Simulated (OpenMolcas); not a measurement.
# C, step by step

Aim: a series of 9 runs (ROHF/6-31G*, CASSCF(4,4)/6-31G*, CASPT2(4,4)/6-31G*, CASPT2[IPEA 0](4,4)/6-31G*, SC-NEVPT2(4,4)/6-31G*, PC-NEVPT2(4,4)/6-31G*, MC-PDFT[tPBE](4,4)/6-31G*, MC-PDFT[ftPBE](4,4)/6-31G*, and more) of C. 

The calculation is run with OpenMolcas 26.06.

52 further runs of the same task are left out: 52 set aside as unsound or not needed.

### Step 1. The energy at ROHF/6-31G(d) (spherical functions) (run 1)

Input file step1.input:

```
* C Hartree-Fock
&GATEWAY
BasLib = $CurrDir
Coord
1
angstrom
C        0.000000       0.000000       0.000000
Basis = 6-31Gs
Group = NoSym
&SEWARD
&SCF
UHF
Spin = 3
PrOrbitals = 1
&RASSCF
FileOrb = $Project.UnaOrb
Spin = 3
Nactel = 2 0 0
Inactive = 2
Ras2 = 2
OutOrbitals = Canonical
OrbListing = Nothing
```

The basis set 6-31G* is read from a file made from the Basis Set Exchange's data (not shown).

Command:

```sh
$ export MOLCAS_MEM=1860
$ pymolcas step1.input > step1.log
```

Log:

```text
--- Start Module: gateway ---
[...]
--- Stop Module: gateway /rc=_RC_ALL_IS_WELL_ ---
[...]
      Basis functions           14
[...]
--- Start Module: scf ---
[...]
       Convergence after  20 Iterations
[...]
::    Total SCF energy                                -37.6805766559
[...]
      Total spin, S                                     1.0015693819
[...]
--- Stop Module: scf /rc=_RC_ALL_IS_WELL_ ---
--- Start Module: rasscf ---
[...]
      Number of active orbitals                  2
[...]
      Spin quantum number                      1.0
[...]
      Active orbitals                            2
[...]
      Number of CSFs                             1
[...]
      Number of root(s) required                 1
[...]
      Convergence after  7 iterations
[...]
      printout of CI-coefficients larger than  0.05 for root  1
      energy=     -37.676885
      conf/sym  11     Coeff  Weight
             1  uu   1.00000 1.00000
      Natural orbitals and occupation numbers for root  1
      sym 1:   1.000000   1.000000
      ************************************************************************************************************************
      *                                                    Final results                                                     *
[...]
::    RASSCF root number  1 Total energy:    -37.67688504
[...]
      Total electronic charge=    6.000000
      Total            charge=   -0.000000
[...]
      Dipole Moment (debye):
      Origin of the operator (angstrom)=    0.0000    0.0000    0.0000
                   X=  1.1630E-13               Y=  9.0913E-14               Z= -4.9633E-15           Total=  1.4770E-13
      Quadrupole Moment (debye*angstrom):
[...]
--- Stop Module: rasscf /rc=_RC_ALL_IS_WELL_ ---
[...]
```

Wall time 1.5 s (1 thread of Intel Xeon 6975P-C (Granite Rapids), shared host); peak memory 0.37 GiB.

### Step 2. The C atom: the energy at CASSCF(4,4)/6-31G(d) (spherical functions) (run 2)

Input file step2.input:

```
* C CASSCF

&GATEWAY
 BasLib=$CurrDir
 Coord
 1
 angstrom
 C        0.000000       0.000000       0.000000
 Basis=6-31Gs
 Group=NoSym

&SEWARD

&RASSCF
 FileOrb=$CurrDir/step1.RasOrb
 Spin=3
 Nactel=4 0 0
 Inactive=1
 Ras2=4
 OrbListing=Nothing
 OrbAppear=Compact
```

The basis set 6-31G* is read from a file made from the Basis Set Exchange's data (not shown).

Command:

```sh
$ export MOLCAS_MEM=1860
$ pymolcas step2.input > step2.log
```

Log:

```text
--- Start Module: gateway ---
[...]
--- Stop Module: gateway /rc=_RC_ALL_IS_WELL_ ---
--- Start Module: seward ---
[...]
      Basis functions           14
--- Stop Module: seward /rc=_RC_ALL_IS_WELL_ ---
--- Start Module: rasscf ---
[...]
      Number of active orbitals                  4
[...]
      Spin quantum number                      1.0
[...]
      Active orbitals                            4
[...]
      Number of CSFs                            15
[...]
      Number of root(s) required                 1
[...]
      Convergence after  7 iterations
[...]
      printout of CI-coefficients larger than  0.05 for root  1
      energy=     -37.695762
      conf/sym  1111     Coeff  Weight
             1  2uu0  -0.98848 0.97710
            15  0uu2   0.15134 0.02290
      Natural orbitals and occupation numbers for root  1
      sym 1:   1.954192   1.000000   1.000000   0.045808
      ************************************************************************************************************************
      *                                                    Final results                                                     *
[...]
::    RASSCF root number  1 Total energy:    -37.69576219
[...]
      Total electronic charge=    6.000000
      Total            charge=   -0.000000
[...]
      Dipole Moment (debye):
      Origin of the operator (angstrom)=    0.0000    0.0000    0.0000
                   X=  1.2694E-13               Y=  7.2465E-14               Z= -4.4807E-15           Total=  1.4623E-13
      Quadrupole Moment (debye*angstrom):
[...]
--- Stop Module: rasscf /rc=_RC_ALL_IS_WELL_ ---
[...]
```

Run time: 1.1 s. Hardware: 1 thread of Intel Xeon 6975P-C (Granite Rapids), shared host; peak memory 0.37 GiB.

Runs 3 to 7 aren't shown in full; the table further down has their settings and results.

### Step 3. The C atom: a single-point energy at MC-PDFT[ftPBE](4,4)/6-31G(d) (spherical functions) (run 8)

Input file step8.input:

```
* C MC-PDFT
>>> EXPORT MOLCAS_PRINT=2

&GATEWAY
  BasLib=$CurrDir
  Coord
  1
  angstrom
  C        0.000000       0.000000       0.000000
  Basis=6-31Gs
  Group=NoSym

&SEWARD

&RASSCF
  FileOrb=$CurrDir/step2.RasOrb
  Spin=3
  Nactel=4 0 0
  Inactive=1
  Ras2=4
  OrbListing=Nothing
  OrbAppear=Compact

&MCPDFT
  KSDFT=FT:PBE
```

The basis set 6-31G* is read from a file made from the Basis Set Exchange's data (not shown).

Run the same way, it converges to -37.79252 Eh (log not shown).

### Step 4. The C atom: the energy at MRCI(4,4)/6-31G(d) (spherical functions) (run 9)

Input file step9.input:

```
&GATEWAY
 BASLIB
 $CurrDir
 COORD
 1
 angstrom
 C        0.000000       0.000000       0.000000
 BASIS
 6-31Gs
 GROUP
 NoSym

&SEWARD

&RASSCF
 FILEORB
 $CurrDir/step2.RasOrb
 SPIN
 3
 NACTEL
 4 0 0
 INACTIVE
 1
 RAS2
 4
 ORBLISTING
 Nothing
 ORBAPPEAR
 Compact

&MOTRA
 LUMORB
 FROZEN
 1

&GUGA
 ELECTRONS
 4
 SPIN
 3
 INACTIVE
 0
 ACTIVE
 4
 CIALL
 1

&MRCI
 SDCI
```

The basis set 6-31G* is read from a file made from the Basis Set Exchange's data (not shown).

Run the same way, it converges to -37.75131 Eh (log not shown).

### Step 5. All runs side by side

```tsv
run	level	active rule	inactive	energy (Eh)	dipole moment (D) of the reference	wall time
1	ROHF/6-31G* (spherical functions)	–	–	-37.676885	0.00	1.5 s
2	CASSCF(4,4)/6-31G* (spherical functions)	full valence	1	-37.695762	0.00	1.1 s
3	CASPT2(4,4)/6-31G* (spherical functions)	full valence	1	-37.740606	0.00	1.5 s
4	CASPT2[IPEA 0](4,4)/6-31G* (spherical functions)	full valence	1	-37.744712	0.00	1.5 s
5	SC-NEVPT2(4,4)/6-31G* (spherical functions)	full valence	1	-37.739409	0.00	1.3 s
6	PC-NEVPT2(4,4)/6-31G* (spherical functions)	full valence	1	-37.739468	0.00	1.2 s
7	MC-PDFT[tPBE](4,4)/6-31G* (spherical functions)	full valence	1	-37.781122	0.00	1.4 s
8	MC-PDFT[ftPBE](4,4)/6-31G* (spherical functions)	full valence	1	-37.792525	0.00	1.4 s
9	MRCI(4,4)/6-31G* (spherical functions)	full valence	1	-37.751312	0.00	1.4 s
```

### Step 6. Summary of results

```
                                     quantity         value
                  C atom, run 9: total energy  -37.75131 Eh
C atom, run 9: dipole moment (CASSCF density)        0.00 D
```

In words: Below the ROHF energy at the same shape and in the same basis (6-31G*): CASSCF(4,4) -18.9 mEh; CASPT2(4,4) -63.7 mEh; CASPT2[IPEA 0](4,4) -67.8 mEh; SC-NEVPT2(4,4) -62.5 mEh; PC-NEVPT2(4,4) -62.6 mEh; MRCI(4,4) -74.4 mEh. Active-space methods hold only the correlation inside their space unless a perturbation or CI step follows. All runs together took 12 s, the longest 1.5 s.
